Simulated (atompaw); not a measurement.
# Pseudopotential generation for gold: PAW (atompaw), PBE

Aim: build the potential from the settings below, then test how well it stands in for the atom: scattering, ghost states and the plane-wave cutoff that it needs.

Program: atompaw 4.2.0.5. Reference atom: PBE, scalar-relativistic, spherical and spin-unpolarised. All values are calculated.

### 1 The atom and the settings

The settings as typed:

* element: gold (Au, Z = 79)
* type: PAW
* frozen core: [Xe] 4f14
* valence charge: 11
* reference configuration: 5d10 6s0 6p0 (charge +1)
* partial waves: 6s (bound, empty); 6s channel at 0.95 Ry; 6p (bound, empty); 6p channel at 0.4 Ry; 5d (bound); 5d channel at 1.2 Ry
* local potential: bessel scheme, radius 2.65 bohr
* core correction: smooth core density matched at 2.30 bohr
* augmentation charge: sinc compensation charge, radius 2.30 bohr; PAW radius 2.95 bohr; waves and projectors: bloechl

The nodes and maxima of the atom's own shells, from an earlier all-electron run, set the scale for the radii.

All-electron outer shells of the reference configuration (PBE, scalar-relativistic, ld1.x):

```
shell  level (eV)  outermost node (bohr)  outermost maximum (bohr)
   4f      -89.58                      –                      0.37
   5p      -68.34                   0.52                      0.96
   5d      -15.33                   0.56                      1.21
   6s      -13.21                   1.11                      2.24
   6p       -6.71                   1.31                      3.06
```

### 2 The generation run

Au.input

```
Au 79
GGA-PBE scalarrelativistic loggrid 2001 logderivrange -3 5 201
6 6 5 4 0 0
6 0 0
6 1 0
0 0 0
c
c
c
c
c
v
c
c
c
c
v
c
c
v
c
2
2.95 2.30 2.65 2.30
y
0.95
n
y
0.4
n
y
1.2
n
bloechl sinc
bessel
PWSCFOUT
UPFDX 0.0125d0 UPFXMIN -7.d0 UPFZMESH 79.d0
END
```

On the command line:

```console
atompaw < Au.input > Au.log
```

What the program wrote to the file Au (summary file):

```text
 Completed calculations for Au (AE)

 Exchange-correlation type: GGA, Perdew-Burke-Ernzerhof

 Radial integration grid is logarithmic 
 r0 =   8.6915222E-05 h =   6.8663025E-03   n =      2001 rmax =   8.0000000E+01

 Scalar relativistic calculation

 AEatom converged in  33 iterations
   nz     =  79.00
   delta  =       4.319972459619E-15

 All Electron Orbital energies:         
  n  l      occupancy      energy
  1  0      2.0000000E+00 -5.9384772E+03
  2  0      2.0000000E+00 -1.0482642E+03
  3  0      2.0000000E+00 -2.4789069E+02
  4  0      2.0000000E+00 -5.4291855E+01
  5  0      2.0000000E+00 -8.5903974E+00
  6  0      0.0000000E+00 -9.7100421E-01
  2  1      6.0000000E+00 -9.0615498E+02
  3  1      6.0000000E+00 -2.0668043E+02
  4  1      6.0000000E+00 -4.0782022E+01
  5  1      6.0000000E+00 -5.0231885E+00
  6  1      0.0000000E+00 -4.9327173E-01
  3  2      1.0000000E+01 -1.6270694E+02
  4  2      1.0000000E+01 -2.4574652E+01
  5  2      1.0000000E+01 -1.1266061E+00
  4  3      1.4000000E+01 -6.5841326E+00

 Total energy
   Total                    :   -38023.05073966706550

 ---
 Completed calculations for Au (SC)

 Exchange-correlation type: GGA, Perdew-Burke-Ernzerhof

 Radial integration grid is logarithmic 
 r0 =   8.6915222E-05 h =   6.8663025E-03   n =      2001 rmax =   8.0000000E+01

 Scalar relativistic calculation

 SCatom converged in   4 iterations
   nz     =  79.00
   delta  =       5.673511463226E-17

 Valence Electron Orbital energies:         
  n  l      occupancy      energy
   6  0      0.0000000E+00 -9.7100421E-01
   6  1      0.0000000E+00 -4.9327173E-01
   5  2      1.0000000E+01 -1.1266061E+00

 Total energy
   Total                    :   -38023.05073962744791
   Valence                  :     -774.19715512346033

 PAW parameters: 
       lmax =            2
         rc =    2.9629137661708871     
        irc =         1521
   rc_shape =    2.3140009677598217     
    rc_vloc =    2.6546396421248351     
    rc_core =    2.3140009677598217     
   Vloc: truncated form - Vps(r)=A.sin(qr)/r for r<rc
   Projector type: Bloechl + Gram-Schmidt ortho.
   Sinc^2 compensation charge shape zeroed at   2.3140E+00

 Number of basis functions     6
 No.   n  nodes  l      Energy         Cp coeff         Occ
  1    6    5    0   -0.9710042E+00 -0.1997126E+01  0.0000000E+00
  2  999    6    0    0.9500000E+00 -0.3877546E+01  0.0000000E+00
  3    6    4    1   -0.4932717E+00 -0.3103406E+01  0.0000000E+00
  4  999    5    1    0.4000000E+00  0.8833231E+01  0.0000000E+00
  5    5    2    2   -0.1126606E+01  0.8557415E+01  0.1000000E+02
  6  999    3    2    0.1200000E+01  0.1068045E+02  0.0000000E+00

 Eigenvalues of overlap operator (in the basis of projectors):
    1        1.64438889E-02
    2        8.21535854E-02
    3        9.29658459E-01
    4        1.21676190E+00
    5        3.66143225E+00
    6        4.86095833E+00

 Orbital leakage outside PAW augmentation regions
   orb  is_core?  %out_of_sphere
   1 0    T           0.00
   2 0    T           0.00
   3 0    T           0.00
   4 0    T           0.00
   5 0    T           0.00
   6 0    F          31.95
   2 1    T           0.00
   3 1    T           0.00
   4 1    T           0.00
   5 1    T           0.04
   6 1    F          66.59
   3 2    T           0.00
   4 2    T           0.00
   5 2    F           4.25
   4 3    T           0.00

 Summary of PAW energies
   Total valence energy     :   -774.19715757374013
   Smooth energy            :     27.35199661872468
   One center               :   -801.54915419246481
   Smooth kinetic           :     18.41802742949789
   Vloc energy              :      6.07589246853925
   Smooth exch-corr         :     -4.89271504943009
   One-center xc            :   -719.27301738881204
```

It took 8.6 s on 1 thread of Intel Xeon Platinum 8559C, shared host.

All-electron and pseudo partial waves u(r) = r·R(r), from the program's wave files:

| r (bohr) | 6p AE | 6p PS | 5d AE | 5d PS |
| --- | --- | --- | --- | --- |
| 0.113 | -0.0894 | 0.0015 | 0.2763 | 0.0011 |
| 0.227 | 0.0348 | 0.0059 | -0.1545 | 0.0090 |
| 0.340 | 0.1476 | 0.0134 | -0.4154 | 0.0288 |
| 0.454 | 0.0627 | 0.0240 | -0.2803 | 0.0643 |
| 0.567 | -0.0800 | 0.0376 | 0.0194 | 0.1152 |
| 0.681 | -0.1894 | 0.0546 | 0.3235 | 0.1804 |
| 0.794 | -0.2383 | 0.0747 | 0.5618 | 0.2545 |
| 0.908 | -0.2337 | 0.0982 | 0.7258 | 0.3331 |
| 1.021 | -0.1909 | 0.1246 | 0.8214 | 0.4090 |
| 1.135 | -0.1243 | 0.1543 | 0.8654 | 0.4779 |
| 1.248 | -0.0466 | 0.1863 | 0.8719 | 0.5346 |
| 1.362 | 0.0352 | 0.2208 | 0.8533 | 0.5771 |
| 1.475 | 0.1146 | 0.2568 | 0.8191 | 0.6038 |
| 1.588 | 0.1892 | 0.2937 | 0.7755 | 0.6154 |
| 1.702 | 0.2579 | 0.3314 | 0.7265 | 0.6131 |
| 1.815 | 0.3188 | 0.3682 | 0.6761 | 0.5993 |
| 1.929 | 0.3726 | 0.4041 | 0.6254 | 0.5760 |
| 2.042 | 0.4187 | 0.4375 | 0.5763 | 0.5463 |
| 2.156 | 0.4581 | 0.4686 | 0.5290 | 0.5120 |
| 2.269 | 0.4906 | 0.4959 | 0.4846 | 0.4758 |
| 2.383 | 0.5173 | 0.5197 | 0.4427 | 0.4386 |
| 2.496 | 0.5382 | 0.5392 | 0.4040 | 0.4024 |
| 2.610 | 0.5543 | 0.5546 | 0.3678 | 0.3673 |
| 2.723 | 0.5658 | 0.5658 | 0.3347 | 0.3346 |
| 2.837 | 0.5733 | 0.5734 | 0.3040 | 0.3040 |
| 2.950 | 0.5773 | 0.5773 | 0.2762 | 0.2762 |

### 3 Logarithmic derivatives

Taken from the files of the generation run. The phase is arctan(r·u′/u) with u = r·R, unwrapped, with energies in Ry. A pole is an energy at which the radial function vanishes at the test radius. The pseudo phase is shifted by a multiple of π to meet the all-electron one at the reference energy. Levels narrower than the energy grid can be missing from the poles. The last column is the largest difference on the grid between −1 and +1 Ry.

| channel | radius (bohr) | reference (Ry) | poles AE | poles PS | window around the reference with phases within 0.05 rad (Ry) | largest difference near zero (rad) |
| --- | --- | --- | --- | --- | --- | --- |
| s | 2.96 | -0.97 | 0.04 | 0.04 | below 2.6 | 0.000 |
| p | 2.96 | -0.49 | 1.37 | 0.06, 1.40 | below 0.0 | 3.142 |
| d | 2.96 | -1.13 | -0.97, 3.68 | -0.97, 3.78 | the whole range | 0.001 |

Phases (rad) along the scan:

| E (Ry) | p AE | p PS | d AE | d PS |
| --- | --- | --- | --- | --- |
| -3.00 | 1.338 | 1.335 | 1.356 | 1.357 |
| -2.52 | 1.306 | 1.303 | 1.328 | 1.329 |
| -2.04 | 1.257 | 1.255 | 1.280 | 1.281 |
| -1.56 | 1.173 | 1.171 | 1.140 | 1.141 |
| -1.08 | 0.988 | 0.986 | -1.375 | -1.375 |
| -0.60 | 0.376 | 0.376 | -1.767 | -1.766 |
| -0.12 | -0.886 | -0.888 | -1.893 | -1.892 |
| 0.36 | -1.327 | -4.469 | -2.070 | -2.069 |
| 0.84 | -1.481 | -4.622 | -2.522 | -2.522 |
| 1.32 | -1.564 | -4.702 | -3.673 | -3.673 |
| 1.80 | -1.623 | -4.758 | -4.301 | -4.299 |
| 2.28 | -1.676 | -4.803 | -4.509 | -4.506 |
| 2.76 | -1.735 | -4.848 | -4.609 | -4.605 |
| 3.24 | -1.819 | -4.899 | -4.670 | -4.665 |
| 3.72 | -1.975 | -4.966 | -4.716 | -4.708 |
| 4.20 | -2.418 | -5.067 | -4.755 | -4.743 |
| 4.68 | -3.669 | -5.254 | -4.794 | -4.775 |

### 4 Cutoff and ghost test in a Bessel basis

A separate test, outside the generator: the pseudo-atom's Hamiltonian at the reference potential is diagonalised in spherical Bessel functions j_l(qr) that vanish at 20 bohr, with q² up to the cutoff.

All-electron valence levels (Ry): 6s -0.9710, 6p -0.4933, 5d -1.1266. The lowest levels of each channel (Ry) by cutoff; the last column sums, over occupied levels, occupation times the distance from the level at 400 Ry. A positive value at high cutoff is not a bound level.

| cutoff (Ry) | s #1 | p #1 | d #1 | f #1 | Σ f·Δε (mRy) |
| --- | --- | --- | --- | --- | --- |
| 8 | -0.9709 | -0.4930 | -1.0078 | -0.0483 | 1187.7 |
| 10 | -0.9710 | -0.4932 | -1.0638 | -0.0483 | 627.6 |
| 15 | -0.9710 | -0.4933 | -1.1116 | -0.0483 | 150.1 |
| 18 | -0.9710 | -0.4933 | -1.1225 | -0.0483 | 40.6 |
| 21 | -0.9710 | -0.4933 | -1.1251 | -0.0483 | 15.0 |
| 25 | -0.9710 | -0.4933 | -1.1261 | -0.0483 | 5.1 |
| 30 | -0.9710 | -0.4933 | -1.1265 | -0.0483 | 0.9 |
| 35 | -0.9710 | -0.4933 | -1.1266 | -0.0483 | 0.1 |
| 40 | -0.9710 | -0.4933 | -1.1266 | -0.0483 | 0.0 |
| 400 | -0.9710 | -0.4933 | -1.1266 | -0.0483 | 0.0 |

The sum stays within 10 mRy from 25 Ry and within 1 mRy from 30 Ry. The sum leaves out empty levels, which can need more. Ghost test: no level below the all-electron spectrum of its channel (s, p, d, f tested).

### 5 Summary of results

| quantity | value |
| --- | --- |
| cutoffs for 10 and 1 mRy, occupied levels | 25 Ry and 30 Ry |
| bound ghosts | none found |
| largest phase difference near zero energy, channels read | 3.142 rad |
| lowest eigenvalue of the overlap (Bessel basis) | 0.009 (p) |
| share of valence orbitals outside the PAW sphere | 6s 32 %, 6p 67 %, 5d 4 % |
| UPF file | written |

**Reading.** The overlap operator is nearly singular (0.009). By its cutoff, 25 Ry for the looser tolerance, it is soft on the atom at that tolerance. The Bessel-basis test finds no level below the valence levels. Of the channels read, p scatters worst near zero energy, by up to 3.14 rad. A step near π is an extra or missing state, not a misfit of shape. The pseudo curves have a pole with no partner nearby in the atom's: p at 0.06 Ry. At positive energy that is a spurious or a displaced resonance. All of this concerns the isolated atom, not yet a solid.
